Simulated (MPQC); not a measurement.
**doublet SiSe+: a chain of runs**

Wanted: a series of 11 runs (ZAPT2/STO-3G, MP2/3-21G, ZAPT2/3-21G, MP2/6-31G, ZAPT2/6-31G, MP2/6-31G*, ZAPT2/6-31G*, MP2/6-31G**, and more) of SeSi. 

Program for the calculation: MPQC 2.3.1.

## 1. Starting point

SiSe+: 2 atoms, total charge +1, spin state doublet. SMILES of the parent species: `[Si][Se]`. Geometry: a GFN2-xTB relaxation, a rough one for these elements and not checked as a minimum. That shape belongs to the parent species and isn't relaxed for this state.

Bond lengths: Si1–Se2 2.125 Å.

## 2. A single-point energy at ZAPT2/STO-3G (run 1)

Input file input.in:

```
% emacs should use -*- KeyVal -*- mode
molecule<Molecule>: (
    symmetry = c1
    unit = angstrom
    { atoms geometry } = {
        Si [ 0.000000 0.000000 0.000000 ]
        Se [ 0.000000 0.000000 2.124530 ]
    }
)
basis<GaussianBasisSet>: (
    name = "STO-3G"
    molecule = $:molecule
    basisdir = "."
    puream = yes
)
mpqc: (
    checkpoint = no
    savestate = no
    restart = no
    do_energy = yes
    do_gradient = no
    optimize = no
    mole<MBPT2>: (
        molecule = $:molecule
        basis = $:basis
        memory = 1000000000
        method = zapt
        nfzc = 14
        reference<HSOSHF>: (
            molecule = $:molecule
            basis = $:basis
            total_charge = 1
            multiplicity = 2
            memory = 1000000000
            print_evals = yes
            maxiter = 70
            value_accuracy = 1e-08
            guess_wavefunction<HSOSHF>: (
                molecule = $:molecule
                total_charge = 1
                multiplicity = 2
                memory = 1000000000
                value_accuracy = 1e-3
                basis<GaussianBasisSet>: (
                    name = "STO-3G"
                    molecule = $:molecule
                )
            )
        )
    )
)
```

The basis set STO-3G is read from a file made from the Basis Set Exchange's data (not shown).

Started as:

```
mpqc input.in > input.out
```

Output:

```text
MPQC: Massively Parallel Quantum Chemistry
[...]
      HSOSSCF::init: total charge = 1
[...]
   npass  rest  nbasis  nshell  nfuncmax  ndocc  nsocc  nvir  nfzc  nfzv
[...]
      iter     1 energy = -2657.0728681164 delta = 5.44505e-01
[...]
  LUMO is    25   A =  -0.113658
  total scf energy = -2658.8951302773
[...]
Value of the MolecularEnergy: -2658.9811063606
[...]
        symmetry = c1
[...]
```

Run time: 0.26 s. Hardware: 1 thread of Arm Neoverse V2, shared host.

## 3. Singlet neutral SiSe: a single-point energy at MP2/3-21G (run 2)

Edit input.in of step 2 so:

```diff
@@ -10,3 +10,3 @@
 basis<GaussianBasisSet>: (
-    name = "STO-3G"
+    name = "3-21G"
     molecule = $:molecule
@@ -26,9 +26,8 @@
         memory = 1000000000
-        method = zapt
+        method = mp
         nfzc = 14
-        reference<HSOSHF>: (
+        reference<CLHF>: (
             molecule = $:molecule
             basis = $:basis
-            total_charge = 1
-            multiplicity = 2
+            total_charge = 0
             memory = 1000000000
@@ -37,6 +36,5 @@
             value_accuracy = 1e-08
-            guess_wavefunction<HSOSHF>: (
+            guess_wavefunction<CLHF>: (
                 molecule = $:molecule
-                total_charge = 1
-                multiplicity = 2
+                total_charge = 0
                 memory = 1000000000
```

The basis set 3-21G is read from a file made from the Basis Set Exchange's data (not shown).

Started as:

```
mpqc input.in > input.out
```

Output:

```text
MPQC: Massively Parallel Quantum Chemistry
[...]
      CLSCF::init: total charge = 0
[...]
      nbasis = 27
[...]
      iter     1 energy = -2657.4592062238 delta = 5.56827e-01
[...]
  LUMO is    25   A =   0.007774
  total scf energy = -2675.8877150461
[...]
  MP2 correlation energy [au]:         -0.104534383022
  MP2 energy [au]:                   -2675.992249429135
Value of the MolecularEnergy: -2675.9922494291
[...]
        symmetry = c1
[...]
```

It took 0.42 s on 1 thread of Arm Neoverse V2, shared host.

Runs 3 to 10 aren't shown in full; the table further down has their settings and results.

## 4. A single-point energy at ZAPT2/6-311G(d,p) (run 11)

Edit input.in of step 3 so:

```diff
@@ -10,3 +10,3 @@
 basis<GaussianBasisSet>: (
-    name = "3-21G"
+    name = "6-311G**"
     molecule = $:molecule
@@ -26,8 +26,9 @@
         memory = 1000000000
-        method = mp
+        method = zapt
         nfzc = 14
-        reference<CLHF>: (
+        reference<HSOSHF>: (
             molecule = $:molecule
             basis = $:basis
-            total_charge = 0
+            total_charge = 1
+            multiplicity = 2
             memory = 1000000000
@@ -36,5 +37,6 @@
             value_accuracy = 1e-08
-            guess_wavefunction<CLHF>: (
+            guess_wavefunction<HSOSHF>: (
                 molecule = $:molecule
-                total_charge = 0
+                total_charge = 1
+                multiplicity = 2
                 memory = 1000000000
```

The basis set 6-311G** is read from a file made from the Basis Set Exchange's data (not shown).

Started as:

```
mpqc input.in > input.out
```

Output:

```text
MPQC: Massively Parallel Quantum Chemistry
[...]
      HSOSSCF::init: total charge = 1
[...]
   npass  rest  nbasis  nshell  nfuncmax  ndocc  nsocc  nvir  nfzc  nfzv
[...]
      iter     1 energy = -2657.0728681164 delta = 5.44505e-01
[...]
  LUMO is    25   A =  -0.223420
  total scf energy = -2688.3920714046
[...]
Value of the MolecularEnergy: -2688.7232508213
[...]
        symmetry = c1
[...]
```

Wall time 11 s (1 thread of Arm Neoverse V2, shared host); peak memory 0.5 GiB.

## 5. The series

```
run                                level  partner   energy (Eh)  correlation energy (mEh)  wall time
  1                         ZAPT2/STO-3G   cation  -2658.981106                     -86.0     0.26 s
  2                            MP2/3-21G     base  -2675.992249                    -104.5     0.42 s
  3                          ZAPT2/3-21G   cation  -2675.649594                    -111.0     0.58 s
  4                            MP2/6-31G     base  -2688.615756                    -239.9      1.6 s
  5                          ZAPT2/6-31G   cation  -2688.268545                    -245.5      2.5 s
  6     MP2/6-31G* (spherical functions)     base  -2688.797331                    -331.3      2.6 s
  7   ZAPT2/6-31G* (spherical functions)   cation  -2688.435855                    -325.6      4.5 s
  8    MP2/6-31G** (spherical functions)     base  -2688.797331                    -331.3      2.6 s
  9  ZAPT2/6-31G** (spherical functions)   cation  -2688.435855                    -325.6      4.2 s
 10                         MP2/6-311G**     base  -2689.085940                    -338.9      5.7 s
 11                       ZAPT2/6-311G**   cation  -2688.723251                    -331.2       11 s
```

## 6. What came out

```
                                                            quantity           value
                                run 11, ZAPT2/6-311G**: total energy  -2688.72325 Eh
run 11, ZAPT2/6-311G**: correlation energy (14 core orbitals frozen)      -331.2 mEh
```

In run 1 the basis is minimal, so dipoles, gaps and forces are rough. All runs together took 36 s, the longest 11 s.
